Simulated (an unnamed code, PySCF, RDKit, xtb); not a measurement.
# CH5ClGeSi: a search for the lowest isomer, part 2 of 3

Given the formula CH5ClGeSi and nothing else, which arrangement of the atoms is the most stable in the gas at 298.15 K, and what are its properties?

xtb, the unnamed code and PySCF; isolated molecules.

## (6) Third filter: density-functional geometries

6 candidates are relaxed at r2SCAN-D4/def2-SVP (chosen among the lowest in one piece). The first, c291:

input.yaml reads:

```yaml
crystal:
  periodic: [false, false, false]
  atoms:
    - {symbol: C, position_ang: [-0.768438, -0.342398, 0.216094]}
    - {symbol: Cl, position_ang: [1.380823, -2.645874, 0.316966]}
    - {symbol: Ge, position_ang: [-0.061401, -1.781089, -1.042469]}
    - {symbol: Si, position_ang: [0.299938, 1.229819, 0.248405]}
    - {symbol: H, position_ang: [-1.777261, -0.067034, -0.100544]}
    - {symbol: H, position_ang: [0.404927, 1.763360, -1.118788]}
    - {symbol: H, position_ang: [-0.324794, 2.237243, 1.114108]}
    - {symbol: H, position_ang: [-0.844981, -0.735824, 1.231238]}
    - {symbol: H, position_ang: [1.643659, 0.920577, 0.743300]}
basis:
  gaussian: {orbitals: def2-SVP}
hamiltonian: {xc: {name: r2SCAN}, dispersion: d4}
scf: {lower_state_search: "off"}
relax: {f_tol: 0.003}
```

On the command line:

```sh
$ dft run input.yaml --threads 2 --pin off --max-ram 4350MiB --events-out events.jsonl --progress --plain --runs-dir runs
```

The log of the run:

```text
Warning: RAYON_NUM_THREADS=2 ignored (pool sized by the plan → 2); use --threads N
The last accepted step is kept in runs//last_step.txt (removed where the run ends without a failure and the disk answers)
Functional definition: r2SCAN
  name "r2SCAN"
  parameter k0 = 0.174
  parameter k1 = 0.065
  parameter a1 = 4.9479
  exchange = r2scan_x(k0 = k0, k1 = k1, a1 = a1)
  correlation = r2scan_c
these checks for a lower state are left out or cut short: stability, starts, cluster_reference, orbital_swaps, neighbouring_geometries, increment
1190 factors; their error is unknown
mean field evaluation 1: about -78014.4291 eV, gradient 5.2e1 eV
mean field evaluation 2: about -77987.4618 eV, gradient 9.8e1 eV
mean field evaluation 4: about -78021.0599 eV, gradient 5.3e0 eV
mean field evaluation 8: about -78021.1384 eV, gradient 2.2e-1 eV
mean field evaluation 16: about -78021.0511 eV, gradient 5.6e-4 eV
mean field -78021.05112869 eV, -2867.2207444115 hartree, gradient 3.6e-6 eV, S^2 0.000000; 0 other end points of the search recorded, 0 dependent functions left out
the calculation of the forces begins
reference -78021.05113867 eV, -2867.2207447781 hartree; 37, 37 occupied and 70, 70 virtual orbitals, 1190 factors
relax step   1: F+E_penalty+E_count = -78021.10878100 eV  Δ(F+E_penalty+E_count) = +0.000e0 eV  max|allowed force component| = 6.927e-1 eV/Å  Δτ_max = 0.0000 Å  (17 SCF iters, accepted)
these checks for a lower state are left out or cut short: stability, starts, cluster_reference, orbital_swaps, neighbouring_geometries, increment
1190 factors; their error is unknown
mean field -78021.11056395 eV, -2867.2229286171 hartree, gradient 1.6e-6 eV, S^2 0.000000; 0 other end points of the search recorded, 0 dependent functions left out
the calculation of the forces begins
reference -78021.11057392 eV, -2867.2229289835 hartree; 37, 37 occupied and 70, 70 virtual orbitals, 1190 factors
relax step   2: F+E_penalty+E_count = -78021.16833914 eV  Δ(F+E_penalty+E_count) = -5.956e-2 eV  max|allowed force component| = 2.041e-1 eV/Å  Δτ_max = 0.0389 Å  (20 SCF iters, accepted)
these checks for a lower state are left out or cut short: stability, starts, cluster_reference, orbital_swaps, neighbouring_geometries, increment
1190 factors; their error is unknown
mean field evaluation 32: about -78021.1157 eV, gradient 5.7e-4 eV
mean field -78021.11568724 eV, -2867.2231168944 hartree, gradient 1.6e-6 eV, S^2 0.000000; 0 other end points of the search recorded, 0 dependent functions left out
the calculation of the forces begins
reference -78021.11569721 eV, -2867.2231172607 hartree; 37, 37 occupied and 70, 70 virtual orbitals, 1190 factors
relax step   3: F+E_penalty+E_count = -78021.17350604 eV  Δ(F+E_penalty+E_count) = -5.167e-3 eV  max|allowed force component| = 3.102e-2 eV/Å  Δτ_max = 0.0202 Å  (20 SCF iters, accepted)
[... from here on, the SCF cycles and remarks between the steps are left out ...]
relax step   4: F+E_penalty+E_count = -78021.17395850 eV  Δ(F+E_penalty+E_count) = -4.525e-4 eV  max|allowed force component| = 3.036e-2 eV/Å  Δτ_max = 0.0177 Å  (20 SCF iters, accepted)
relax step   5: F+E_penalty+E_count = -78021.17536814 eV  Δ(F+E_penalty+E_count) = -1.410e-3 eV  max|allowed force component| = 4.033e-2 eV/Å  Δτ_max = 0.0561 Å  (19 SCF iters, accepted)
relax step   6: F+E_penalty+E_count = -78021.17702776 eV  Δ(F+E_penalty+E_count) = -1.660e-3 eV  max|allowed force component| = 6.594e-2 eV/Å  Δτ_max = 0.1351 Å  (19 SCF iters, accepted)
relax step   7: F+E_penalty+E_count = -78021.17771319 eV  Δ(F+E_penalty+E_count) = -6.854e-4 eV  max|allowed force component| = 3.969e-2 eV/Å  Δτ_max = 0.0128 Å  (20 SCF iters, accepted)
relax step   8: F+E_penalty+E_count = -78021.17858625 eV  Δ(F+E_penalty+E_count) = -8.731e-4 eV  max|allowed force component| = 2.387e-2 eV/Å  Δτ_max = 0.0716 Å  (19 SCF iters, accepted)
relax step   9: F+E_penalty+E_count = -78021.17903757 eV  Δ(F+E_penalty+E_count) = -4.513e-4 eV  max|allowed force component| = 2.459e-2 eV/Å  Δτ_max = 0.0676 Å  (19 SCF iters, accepted)
relax step  10: F+E_penalty+E_count = -78021.17940546 eV  Δ(F+E_penalty+E_count) = -3.679e-4 eV  max|allowed force component| = 3.829e-2 eV/Å  Δτ_max = 0.0703 Å  (19 SCF iters, accepted)
relax step  11: F+E_penalty+E_count = -78021.17960038 eV  Δ(F+E_penalty+E_count) = -1.949e-4 eV  max|allowed force component| = 6.828e-2 eV/Å  Δτ_max = 0.0467 Å  (19 SCF iters, accepted)
relax step  12: F+E_penalty+E_count = -78021.17999342 eV  Δ(F+E_penalty+E_count) = -3.930e-4 eV  max|allowed force component| = 7.744e-2 eV/Å  Δτ_max = 0.0461 Å  (19 SCF iters, accepted)
relax step  13: F+E_penalty+E_count = -78021.18036241 eV  Δ(F+E_penalty+E_count) = -3.690e-4 eV  max|allowed force component| = 4.175e-2 eV/Å  Δτ_max = 0.0113 Å  (20 SCF iters, accepted)
relax step  14: F+E_penalty+E_count = -78021.18062601 eV  Δ(F+E_penalty+E_count) = -2.636e-4 eV  max|allowed force component| = 1.435e-2 eV/Å  Δτ_max = 0.0149 Å  (20 SCF iters, accepted)
relax step  15: F+E_penalty+E_count = -78021.18075770 eV  Δ(F+E_penalty+E_count) = -1.317e-4 eV  max|allowed force component| = 7.615e-3 eV/Å  Δτ_max = 0.0269 Å  (20 SCF iters, accepted)
relax step  16: F+E_penalty+E_count = -78021.18085978 eV  Δ(F+E_penalty+E_count) = -1.021e-4 eV  max|allowed force component| = 1.661e-2 eV/Å  Δτ_max = 0.0452 Å  (19 SCF iters, accepted)
relax step  17: F+E_penalty+E_count = -78021.18086491 eV  Δ(F+E_penalty+E_count) = -5.127e-6 eV  max|allowed force component| = 1.401e-2 eV/Å  Δτ_max = 0.0086 Å  (21 SCF iters, accepted)
relax step  18: F+E_penalty+E_count = -78021.18086563 eV  Δ(F+E_penalty+E_count) = -7.152e-7 eV  max|allowed force component| = 1.048e-2 eV/Å  Δτ_max = 0.0099 Å  (21 SCF iters, accepted)
relax step  19: F+E_penalty+E_count = -78021.18089437 eV  Δ(F+E_penalty+E_count) = -2.875e-5 eV  max|allowed force component| = 3.441e-3 eV/Å  Δτ_max = 0.0066 Å  (13 SCF iters, accepted)
these checks for a lower state are left out or cut short: stability, starts, cluster_reference, orbital_swaps, neighbouring_geometries, increment
1190 factors; their error is unknown
mean field -78021.12210342 eV, -2867.2233526846 hartree, gradient 1.5e-6 eV, S^2 0.000000; 0 other end points of the search recorded, 0 dependent functions left out
the calculation of the forces begins
reference -78021.12211324 eV, -2867.2233530454 hartree; 37, 37 occupied and 70, 70 virtual orbitals, 1190 factors
relax step  20: F+E_penalty+E_count = -78021.18089545 eV  Δ(F+E_penalty+E_count) = -1.079e-6 eV  max|allowed force component| = 1.176e-3 eV/Å  Δτ_max = 0.0014 Å  (13 SCF iters, accepted)
Total energy: -78021.18090527 eV, -2867.2255136128 hartree
Atom 0 at    -0.847782    -0.367263     0.314988 Å, force    -0.000792    -0.000859    -0.001176 eV/Å
Atom 1 at     1.580936    -2.298219    -0.076670 Å, force    -0.000228     0.000081    -0.000184 eV/Å
Atom 2 at    -0.284530    -1.657658    -1.084720 Å, force     0.000074    -0.000066     0.000503 eV/Å
Atom 3 at     0.306304     1.132947     0.280182 Å, force     0.000437     0.000365    -0.000244 eV/Å
Atom 4 at    -1.885423    -0.047738     0.113922 Å, force     0.000066     0.000143     0.000175 eV/Å
Atom 5 at     0.788423     1.365053    -1.121997 Å, force    -0.000049     0.000222     0.000677 eV/Å
Atom 6 at    -0.406784     2.371970     0.716704 Å, force     0.000324    -0.000129    -0.000176 eV/Å
Atom 7 at    -0.793764    -0.823517     1.318901 Å, force     0.000118    -0.000229     0.000474 eV/Å
Atom 8 at     1.495091     0.903205     1.146999 Å, force     0.000048     0.000472    -0.000048 eV/Å
Dipole moment:    -0.431712     0.117783     0.013525 e Å
Checks for a lower state left out: stability, starts, cluster_reference, orbital_swaps, neighbouring_geometries, increment
```

It took 37 s on 2 threads of Intel Xeon 6975P-C (Granite Rapids), shared host.

Energy change by step (eV): 0.0000, -0.0596, -0.0647, -0.0652, -0.0666, -0.0682, -0.0689, -0.0698, -0.0703, -0.0706, -0.0708, -0.0712, -0.0716, -0.0718, -0.0720, -0.0721, -0.0721, -0.0721, -0.0721, -0.0721.

After the run. Bond lengths: C1–Ge3 1.985 Å, Cl2–Ge3 2.215 Å, C1–Si4 1.893 Å, C1–H5 1.104 Å, Si4–H6 1.501 Å, Si4–H7 1.495 Å, C1–H8 1.104 Å, Si4–H9 1.489 Å. Some angles: C1–Ge3–Cl2 96.1°, Ge3–C1–Si4 109.2°, Ge3–C1–H5 109.0°, Ge3–C1–H8 111.0°, Si4–C1–H5 109.9°, Si4–C1–H8 108.3°, C1–Si4–H6 109.6°, C1–Si4–H7 111.1°, C1–Si4–H9 110.7°, H5–C1–H8 109.3°.

## (7) Ranking at r2SCAN-D4/def2-SVP

```
label     spin  r2SCAN-D4/def2-SVP (kcal/mol)  r2SCAN-D4/def2-SVP, relaxed (kcal/mol)  time                                   note
c047a  singlet                            0.5                                     0.0  38 s                                       
 c291  singlet                            0.0                                     0.5  37 s                                       
c700b  singlet                            2.4                                     0.5  69 s                   same minimum as c291
c047b  singlet                            1.2                                     1.0  20 s                                       
c851a  singlet                            5.0                                     2.1  15 s  rearranged to [CH3][SiH]([Cl])[GeH] ‡
c454a  singlet                            7.6                                     6.3  21 s       rearranged to Cl[SiH2][CH2][GeH]
```

‡ marks the bonded skeleton alone, with all bonds drawn single: no Lewis structure was assigned that passes a check against the bond lengths.

c047a: Bond lengths: Cl2–Ge3 2.217 Å, C1–Si4 1.886 Å, Ge3–Si4 2.482 Å, C1–H5 1.101 Å, C1–H6 1.101 Å, C1–H7 1.101 Å, Si4–H8 1.501 Å, Si4–H9 1.506 Å. Some angles: Cl2–Ge3–Si4 92.4°, C1–Si4–Ge3 114.4°, C1–Si4–H8 111.0°, C1–Si4–H9 110.2°, Ge3–Si4–H8 111.3°, Ge3–Si4–H9 103.0°, Si4–C1–H5 109.7°, Si4–C1–H6 111.0°, Si4–C1–H7 111.0°, H8–Si4–H9 106.3°.

c291: Bond lengths: C1–Ge3 1.985 Å, Cl2–Ge3 2.215 Å, C1–Si4 1.893 Å, C1–H5 1.104 Å, Si4–H6 1.501 Å, Si4–H7 1.495 Å, C1–H8 1.104 Å, Si4–H9 1.489 Å. Some angles: C1–Ge3–Cl2 96.1°, Ge3–C1–Si4 109.2°, Ge3–C1–H5 109.0°, Ge3–C1–H8 111.0°, Si4–C1–H5 109.9°, Si4–C1–H8 108.3°, C1–Si4–H6 109.6°, C1–Si4–H7 111.1°, C1–Si4–H9 110.7°, H5–C1–H8 109.3°.

c700b: Bond lengths: C1–Ge3 1.985 Å, Cl2–Ge3 2.215 Å, C1–Si4 1.893 Å, Si4–H5 1.501 Å, Si4–H6 1.489 Å, Si4–H7 1.495 Å, C1–H8 1.104 Å, C1–H9 1.104 Å. Some angles: C1–Ge3–Cl2 96.1°, Ge3–C1–Si4 109.4°, Ge3–C1–H8 110.9°, Ge3–C1–H9 109.0°, Si4–C1–H8 108.3°, Si4–C1–H9 109.9°, C1–Si4–H5 109.6°, C1–Si4–H6 110.7°, C1–Si4–H7 111.1°, H8–C1–H9 109.3°.

c047b: Bond lengths: Cl2–Ge3 2.212 Å, C1–Si4 1.890 Å, Ge3–Si4 2.484 Å, C1–H5 1.102 Å, C1–H6 1.102 Å, C1–H7 1.102 Å, Si4–H8 1.501 Å, Si4–H9 1.501 Å. Some angles: Cl2–Ge3–Si4 91.3°, C1–Si4–Ge3 115.2°, C1–Si4–H8 110.0°, C1–Si4–H9 110.0°, Ge3–Si4–H8 106.9°, Ge3–Si4–H9 107.0°, Si4–C1–H5 111.2°, Si4–C1–H6 111.2°, Si4–C1–H7 110.9°, H8–Si4–H9 107.3°.

## (8) Are they minima? Harmonic frequencies

The lowest few in one piece go on as finalists (c454a drops out). Harmonic vibrations at r2SCAN-D4/def2-SVP test each finalist and give the zero-point energy and the thermal terms. The first, c047a:

input.yaml reads:

```yaml
basis:
  gaussian: {orbitals: def2-SVP}
crystal:
  periodic: [false, false, false]
  atoms:
    - {symbol: C, position_ang: [-0.905216, -0.207588, 2.394677]}
    - {symbol: Cl, position_ang: [0.104886, 1.711050, -0.485083]}
    - {symbol: Ge, position_ang: [-1.457679, 0.315503, -1.211649]}
    - {symbol: Si, position_ang: [-1.239844, -1.137205, 0.788625]}
    - {symbol: H, position_ang: [-0.069742, 0.494362, 2.250698]}
    - {symbol: H, position_ang: [-0.646952, -0.904091, 3.207990]}
    - {symbol: H, position_ang: [-1.788659, 0.371201, 2.706512]}
    - {symbol: H, position_ang: [-2.423833, -2.049183, 0.930532]}
    - {symbol: H, position_ang: [-0.067091, -2.016325, 0.443327]}
hamiltonian: {xc: r2scan, dispersion: d4}
scf: {lower_state_search: off}
phonons: {}
```

On the command line:

```sh
$ dft run input.yaml --threads 2 --pin off --max-ram 4350MiB --events-out events.jsonl --progress --plain --runs-dir runs
```

The log of the run, shortened:

```text
Warning: RAYON_NUM_THREADS=2 ignored (pool sized by the plan → 2); use --threads N
[... 2 set-up lines as earlier in the session ...]
[...]
1190 factors; their error is unknown
[...]
mean field -78021.14701465 eV, -2867.2242681554 hartree, gradient 8.2e-6 eV, S^2 0.000000; 0 other end points of the search recorded, 0 dependent functions left out
[...]
reference -78021.14702454 eV, -2867.2242685188 hartree; 37, 37 occupied and 70, 70 virtual orbitals, 1190 factors
[...]
Atom 7 at    -2.423833    -2.049183     0.930532 Å, force     0.000293     0.000375    -0.000055 eV/Å
Atom 8 at    -0.067091    -2.016325     0.443327 Å, force    -0.000085    -0.000017     0.000150 eV/Å
Dipole moment:    -0.203929    -0.131124     0.075114 e Å
Vibrations: 35.10 113.68 137.96 178.37 289.55 365.71 385.91 563.06 644.48 697.69 856.90 884.18 918.75 1244.97 1428.75 1433.00 2151.30 2178.16 3039.51 3146.25 3155.38 cm⁻¹, zero-point energy 1.478428 eV
Checks for a lower state left out: stability, starts, cluster_reference, orbital_swaps, neighbouring_geometries, increment
```

Run time: 59 s. Hardware: 2 threads of Intel Xeon 6975P-C (Granite Rapids), shared host.

## (9) Thermal terms of the finalists

At 298.15 K and 1 atm, ideal gas, rigid rotor and harmonic oscillator:

```
label                   SMILES     spin  point group  lowest mode (cm⁻¹)  zero-point (kcal/mol)  G − E (kcal/mol)
c047a          C[SiH2][Ge][Cl]  singlet           C1                  35                   34.1              12.6
 c291      [SiH3][CH2][Ge][Cl]  singlet           C1                  50                   32.6              11.2
c047b          C[SiH2][Ge][Cl]  singlet           Cs                  45                   34.0              12.8
c851a  [CH3][SiH]([Cl])[GeH] ‡  singlet           C1                 122                   33.9              13.2
```

Chiral structures get −RT ln 2 for their mirror image.

‡ marks the bonded skeleton alone, with all bonds drawn single: no Lewis structure was assigned that passes a check against the bond lengths.

## (10) Last filter: a higher level

Each finalist gets a single point at CCSD(T)/def2-SVP + MP2/def2-TZVPP - MP2/def2-SVP.

c047a, CCSD(T)/def2-SVP:

input.yaml, as its differences from that of step 8:

```diff
@@ -14,4 +14,2 @@
     - {symbol: H, position_ang: [-0.067091, -2.016325, 0.443327]}
-hamiltonian: {xc: r2scan, dispersion: d4}
-scf: {lower_state_search: off}
-phonons: {}
+correlation: {method: ccsd_t, frozen_orbitals: {Ge: 9, H: 0, Cl: 5, C: 1, Si: 5}}
```

On the command line:

```sh
$ dft run input.yaml --threads 2 --pin off --max-ram 4350MiB --events-out events.jsonl --progress --plain --runs-dir runs
```

The log of the run, shortened:

```text
Warning: RAYON_NUM_THREADS=2 ignored (pool sized by the plan → 2); use --threads N
Functional definition: HF
  name "HF"
[...]
1050 factors; integrals over basis functions are off by at most 1.2e-3 eV
[...]
mean field -77935.55324648 eV, -2864.0787551929 hartree, gradient 6.8e-6 eV, S^2 0.000000; 0 other end points of the search recorded, 0 dependent functions left out; unrestricted orbitals would lower it
20 core orbitals not correlated: weight in the atoms' cores, before any rotation towards them, 1.000 or more for the frozen orbitals, at most 0.000 for the correlated occupied ones
reference -77935.55324648 eV, -2864.0787551929 hartree; 17, 17 occupied and 70, 70 virtual orbitals, 1050 factors
second order -15.84657922 eV of doubles, -0.00000000 eV of singles
cycle   1  -16.57590404 eV  change   -7.3e-1 eV  update   1.0e-1
[...]
cycle   9  -17.18595023 eV  change    9.1e-6 eV  update   3.8e-5
perturbative correction -0.50715533 eV, -0.0186376148 hartree
Total energy: -77953.24635205 eV, -2864.7289648296 hartree
```

Wall time 7.5 s (2 threads of Intel Xeon 6975P-C (Granite Rapids), shared host).

## (11) c047a at MP2/def2-TZVPP

input.yaml, as its differences from that of step 10:

```diff
@@ -1,3 +1,4 @@
 basis:
-  gaussian: {orbitals: def2-SVP}
+  gaussian:
+    orbitals: def2-TZVPP
 crystal:
@@ -14,2 +15,4 @@
     - {symbol: H, position_ang: [-0.067091, -2.016325, 0.443327]}
-correlation: {method: ccsd_t, frozen_orbitals: {Ge: 9, H: 0, Cl: 5, C: 1, Si: 5}}
+correlation:
+  method: mp2
+  frozen_orbitals: {Ge: 9, H: 0, Cl: 5, C: 1, Si: 5}
```

On the command line:

```sh
$ dft run input.yaml --threads 2 --pin off --max-ram 4350MiB --events-out events.jsonl --progress --plain --runs-dir runs
```

The log of the run, shortened:

```text
Warning: RAYON_NUM_THREADS=2 ignored (pool sized by the plan → 2); use --threads N
[... 2 set-up lines as earlier in the session ...]
[...]
1379 factors; integrals over basis functions are off by at most 1.1e-3 eV
[...]
mean field -77951.05624734 eV, -2864.6484799660 hartree, gradient 1.9e-6 eV, S^2 0.000000; 0 other end points of the search recorded, 0 dependent functions left out; unrestricted orbitals would lower it
20 core orbitals not correlated: weight in the atoms' cores, before any rotation towards them, 1.000 or more for the frozen orbitals, at most 0.000 for the correlated occupied ones
reference -77951.05624734 eV, -2864.6484799660 hartree; 17, 17 occupied and 196, 196 virtual orbitals, 1379 factors
second order -19.55987979 eV of doubles, -0.00000000 eV of singles
Total energy: -77970.61612712 eV, -2865.3672922900 hartree
```

Run time: 6.9 s. Hardware: 2 threads of Intel Xeon 6975P-C (Granite Rapids), shared host; peak memory 0.59 GiB.

## (12) c291 at CCSD(T)/def2-SVP

input.yaml reads:

```yaml
crystal:
  periodic: [false, false, false]
  atoms:
    - {symbol: C, position_ang: [-0.847782, -0.367263, 0.314988]}
    - {symbol: Cl, position_ang: [1.580936, -2.298219, -0.076670]}
    - {symbol: Ge, position_ang: [-0.284530, -1.657658, -1.084720]}
    - {symbol: Si, position_ang: [0.306304, 1.132947, 0.280182]}
    - {symbol: H, position_ang: [-1.885423, -0.047738, 0.113922]}
    - {symbol: H, position_ang: [0.788423, 1.365053, -1.121997]}
    - {symbol: H, position_ang: [-0.406784, 2.371970, 0.716704]}
    - {symbol: H, position_ang: [-0.793764, -0.823517, 1.318901]}
    - {symbol: H, position_ang: [1.495091, 0.903205, 1.146999]}
basis:
  gaussian:
    orbitals: def2-SVP
total_charge: 0
correlation:
  method: ccsd_t
  frozen_orbitals: {Ge: 9, H: 0, Cl: 5, C: 1, Si: 5}
```

On the command line:

```sh
$ dft run input.yaml --threads 2 --pin off --max-ram 4350MiB --events-out events.jsonl --progress --plain --runs-dir runs
```

The log of the run, shortened:

```text
Warning: RAYON_NUM_THREADS=2 ignored (pool sized by the plan → 2); use --threads N
[... 2 set-up lines as earlier in the session ...]
[...]
1045 factors; integrals over basis functions are off by at most 1.2e-3 eV
[...]
mean field -77935.57069193 eV, -2864.0793963012 hartree, gradient 3.2e-6 eV, S^2 0.000000; 0 other end points of the search recorded, 0 dependent functions left out
20 core orbitals not correlated: weight in the atoms' cores, before any rotation towards them, 1.000 or more for the frozen orbitals, at most 0.000 for the correlated occupied ones
reference -77935.57069193 eV, -2864.0793963012 hartree; 17, 17 occupied and 70, 70 virtual orbitals, 1045 factors
second order -15.93210938 eV of doubles, -0.00000000 eV of singles
cycle   1  -16.58525184 eV  change   -6.5e-1 eV  update   1.0e-1
[...]
cycle  10  -17.19634216 eV  change    1.3e-5 eV  update   2.6e-5
perturbative correction -0.51101617 eV, -0.0187794978 hartree
Total energy: -77953.27805026 eV, -2864.7301297173 hartree
```

It took 6.6 s on 2 threads of Intel Xeon 6975P-C (Granite Rapids), shared host.

For c047a, c047b the log finds that unrestricted Hartree-Fock orbitals lie lower, a sign to watch the closed-shell reference there.

## (13) Putting it together

Energies in kcal/mol from c291; G adds the thermal terms to the CCSD(T)/def2-SVP + MP2/def2-TZVPP - MP2/def2-SVP energy.

```
label                   SMILES     spin  r2SCAN-D4/def2-SVP, relaxed  HF/def2-SVP  MP2/def2-SVP  CCSD(T)/def2-SVP + MP2/def2-TZVPP - MP2/def2-SVP    G  share at equilibrium     T1
 c291      [SiH3][CH2][Ge][Cl]  singlet                          0.0          0.0           0.0                                               0.0  0.0                99.5 %  0.012
c047a          C[SiH2][Ge][Cl]  singlet                         -0.5          0.4           2.4                                               1.9  3.3                 0.4 %  0.013
c047b          C[SiH2][Ge][Cl]  singlet                          0.4          0.8           3.2                                               2.5  4.2                 0.1 %  0.013
c851a  [CH3][SiH]([Cl])[GeH] ‡  singlet                          1.6          7.6           5.3                                               4.4  6.5               < 0.1 %  0.012
```

‡ marks the bonded skeleton alone, with all bonds drawn single: no Lewis structure was assigned that passes a check against the bond lengths.

Lowest found: c291, `[SiH3][CH2][Ge][Cl]`, a singlet of point group C1. Bond lengths: C1–Ge3 1.985 Å, Cl2–Ge3 2.215 Å, C1–Si4 1.893 Å, C1–H5 1.104 Å, Si4–H6 1.501 Å, Si4–H7 1.495 Å, C1–H8 1.104 Å, Si4–H9 1.489 Å. Some angles: C1–Ge3–Cl2 96.1°, Ge3–C1–Si4 109.2°, Ge3–C1–H5 109.0°, Ge3–C1–H8 111.0°, Si4–C1–H5 109.9°, Si4–C1–H8 108.3°, C1–Si4–H6 109.6°, C1–Si4–H7 111.1°, C1–Si4–H9 110.7°, H5–C1–H8 109.3°.

```xyz
9

C    -0.8478   -0.3673    0.3150
Cl    1.5809   -2.2982   -0.0767
Ge   -0.2845   -1.6577   -1.0847
Si    0.3063    1.1329    0.2802
H    -1.8854   -0.0477    0.1139
H     0.7884    1.3651   -1.1220
H    -0.4068    2.3720    0.7167
H    -0.7938   -0.8235    1.3189
H     1.4951    0.9032    1.1470
```

(Part 2 of 3 ends here.)
